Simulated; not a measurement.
# B3LYP/6-31G(d) (Cartesian functions) run of BH3O3 (boric acid)

Aim: the vertical singlet–triplet gap of BH3O3 (boric acid) at B3LYP/6-31G* (Cartesian functions), from 2 runs. 

The calculation is run with an electronic-structure code.

54 further runs of the same task are left out: 1 that didn't finish, 53 set aside as unsound or not needed.

## 1. The structure to begin with

BH3O3: 7 atoms, total charge 0, spin state singlet. As SMILES, `OB(O)O`. The shape is that of a PBE0-D4/def2-TZVP optimisation. This is a higher conformer, about 20 kJ/mol above the lowest found by a separate search.

Bond lengths: O1–B2 1.367 Å, B2–O3 1.360 Å, B2–O4 1.376 Å, O1–H5 0.957 Å, O3–H6 0.959 Å, O4–H7 0.957 Å. Angles: O1–B2–O3 116.5°, O1–B2–O4 125.2°, O3–B2–O4 118.3°, B2–O1–H5 115.3°, B2–O3–H6 111.6°, B2–O4–H7 115.8°.

## 2. A single-point energy at B3LYP/6-31G(d) (Cartesian functions)

Contents of run.yaml:

```yaml
crystal:
  periodic: [false, false, false]
  atoms:
    - {symbol: O, position_ang: [-1.109700, 0.802600, 0.321900]}
    - {symbol: B, position_ang: [-0.012200, -0.006800, 0.228700]}
    - {symbol: O, position_ang: [0.501200, -0.469300, 1.400100]}
    - {symbol: O, position_ang: [0.600700, -0.381300, -0.945400]}
    - {symbol: H, position_ang: [-1.457400, 1.118600, -0.511500]}
    - {symbol: H, position_ang: [1.266800, -1.028200, 1.254500]}
    - {symbol: H, position_ang: [0.210500, -0.035700, -1.748300]}
basis:
  gaussian: {orbitals: "6-31G*"}
total_charge: 0
magnetization: {spin_polarized: false}
hamiltonian: {xc: {name: B3LYP}}
accuracy: high
output: {orbitals: {seedname: orbitals}}
```

Command:

```bash
dft run run.yaml --threads 1 --pin off --max-ram 3480MiB --events-out events.jsonl --progress --plain --runs-dir runs
```

The program printed:

```text
Warning: RAYON_NUM_THREADS=1 ignored (pool sized by the plan → 1); use --threads N
Functional definition: B3LYP
  name "B3LYP"
  parameter a0 = 0.2
  parameter ax = 0.72
  parameter ac = 0.81
  exchange = (1 - a0 - ax)*slater_x + ax*b88_x + a0*exact_x
  correlation = (1 - ac)*vwn_rpa_c + ac*lyp_c
1406 factors; integrals over basis functions are off by at most 2.6e-9 eV
mean field evaluation 1: about -6861.0135 eV, gradient 7.4e1 eV
mean field evaluation 2: about -6852.3316 eV, gradient 1.0e2 eV
mean field evaluation 4: about -6869.9491 eV, gradient 3.0e0 eV
mean field evaluation 8: about -6869.9600 eV, gradient 6.5e-2 eV
mean field evaluation 16: about -6869.9600 eV, gradient 1.4e-6 eV
mean field -6869.96000505 eV, -252.4663735594 hartree, gradient 2.8e-8 eV, S^2 0.000000; 0 other end points of the search recorded, 0 dependent functions left out
reference -6869.96003410 eV, -252.4663746270 hartree; 16, 16 occupied and 50, 50 virtual orbitals, 1406 factors
Total energy: -6869.96003410 eV, -252.4663746270 hartree
```

It took 3.9 s on 1 thread of Arm Neoverse V1, shared host; peak memory 0.18 GiB.

## 3. The triplet, same level

Contents of molecule.yaml:

```yaml
crystal:
  periodic: [false, false, false]
  atoms:
    - {symbol: O, position_ang: [-1.109700, 0.802600, 0.321900]}
    - {symbol: B, position_ang: [-0.012200, -0.006800, 0.228700]}
    - {symbol: O, position_ang: [0.501200, -0.469300, 1.400100]}
    - {symbol: O, position_ang: [0.600700, -0.381300, -0.945400]}
    - {symbol: H, position_ang: [-1.457400, 1.118600, -0.511500]}
    - {symbol: H, position_ang: [1.266800, -1.028200, 1.254500]}
    - {symbol: H, position_ang: [0.210500, -0.035700, -1.748300]}
basis:
  gaussian:
    orbitals: "6-31G*"
magnetization:
  spin_polarized: true
  initial_magnetization: 2
hamiltonian:
  xc: {name: B3LYP}
accuracy: high
output: {orbitals: {seedname: orbitals}}
```

Command:

```bash
dft run molecule.yaml --threads 1 --pin off --max-ram 3480MiB --events-out events.jsonl --progress --plain --runs-dir runs
```

The program printed (excerpt; [...] marks lines left out):

```text
Warning: RAYON_NUM_THREADS=1 ignored (pool sized by the plan → 1); use --threads N
[... 7 set-up lines as earlier in the session ...]
1406 factors; integrals over basis functions are off by at most 2.6e-9 eV
mean field evaluation 1: about -6855.4375 eV, gradient 4.2e1 eV
mean field evaluation 2: about -6837.2065 eV, gradient 7.5e1 eV
mean field evaluation 4: about -6861.3431 eV, gradient 4.1e0 eV
mean field evaluation 8: about -6861.4364 eV, gradient 1.1e0 eV
mean field evaluation 16: about -6861.5874 eV, gradient 4.3e-1 eV
mean field evaluation 32: about -6861.7575 eV, gradient 3.8e-2 eV
mean field evaluation 64: about -6861.2654 eV, gradient 5.5e0 eV
mean field -6861.75759256 eV, -252.1649404604 hartree, gradient 2.7e-8 eV, S^2 2.009297; 7 other end points of the search recorded, 0 dependent functions left out
reference -6861.75762230 eV, -252.1649415533 hartree; 17, 15 occupied and 49, 51 virtual orbitals, 1406 factors
Total energy: -6861.75762230 eV, -252.1649415533 hartree
```

It took 25 s on 1 thread of Arm Neoverse V1, shared host; peak memory 0.26 GiB.

## 4. Summary of results

Level: B3LYP/6-31G* (Cartesian functions).

| quantity | value |
| --- | --- |
| singlet: total energy | -252.46637 Eh |
| singlet: HOMO energy | -8.32 eV |
| singlet: LUMO energy | 1.05 eV |
| singlet: HOMO–LUMO gap | 9.37 eV |
| triplet: total energy | -252.16494 Eh |
| triplet: HOMO energy (highest over α and β) | -1.04 eV |
| triplet: ⟨S²⟩ | 2.009 |
| vertical energy of the triplet above the singlet | 8.202 eV |

What this shows: At this shape the triplet lies 8.20 eV (791 kJ/mol) above the singlet.
